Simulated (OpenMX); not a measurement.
HfGe:

```
Hf Ge
1.0
     3.21967    0.00000    0.00000
     0.00000    3.21967    0.00000
     0.00000    0.00000    4.10843
Hf Ge
1 1
Direct
  0.50000 0.50000 0.00000
  0.00000 0.00000 0.00000
```

The cell was built by a generator and needn't be a form met in nature.

Base run:

```yaml
Program: OpenMX 3.8.5
Functional: PBE
Potentials_or_basis: OpenMX 2013 PBE set, Hf7.0-s3p2d2f1, Ge7.0-s3p2d2, grid cutoff 400 Ry
k_mesh: 7 × 7 × 5
Occupations: fermi-dirac, width 0.05 eV
Spin: no spin polarisation
```

Its results: pressure 63.7 GPa.

Question: The run is repeated on the same cell with these changes: functional from PBE to LDA; potentials or basis from OpenMX 2013 PBE set, Hf7.0-s3p2d2f1, Ge7.0-s3p2d2, grid cutoff 400 Ry to OpenMX 2013 LDA set, Hf7.0-s3p2d2f1, Ge7.0-s3p2d2, grid cutoff 400 Ry. What comes out?

Answer: Pressure 54.9 GPa.

Caveats: the pressure on the cell as given is tens of GPa; the basis of atomic orbitals isn't converged, which shifts pressures, moduli and gaps.

Wall-clock times with 2 atoms in the input: PBE band structure, 6.8 min; LDA band structure, 7.3 min. They ran on one thread of Intel Xeon Platinum 8488C (Sapphire Rapids). Launch command: `openmx HfGe.dat -nt 1 > HfGe.std`. This isn't a like-for-like benchmark. The hosts were shared, so the times are rough.
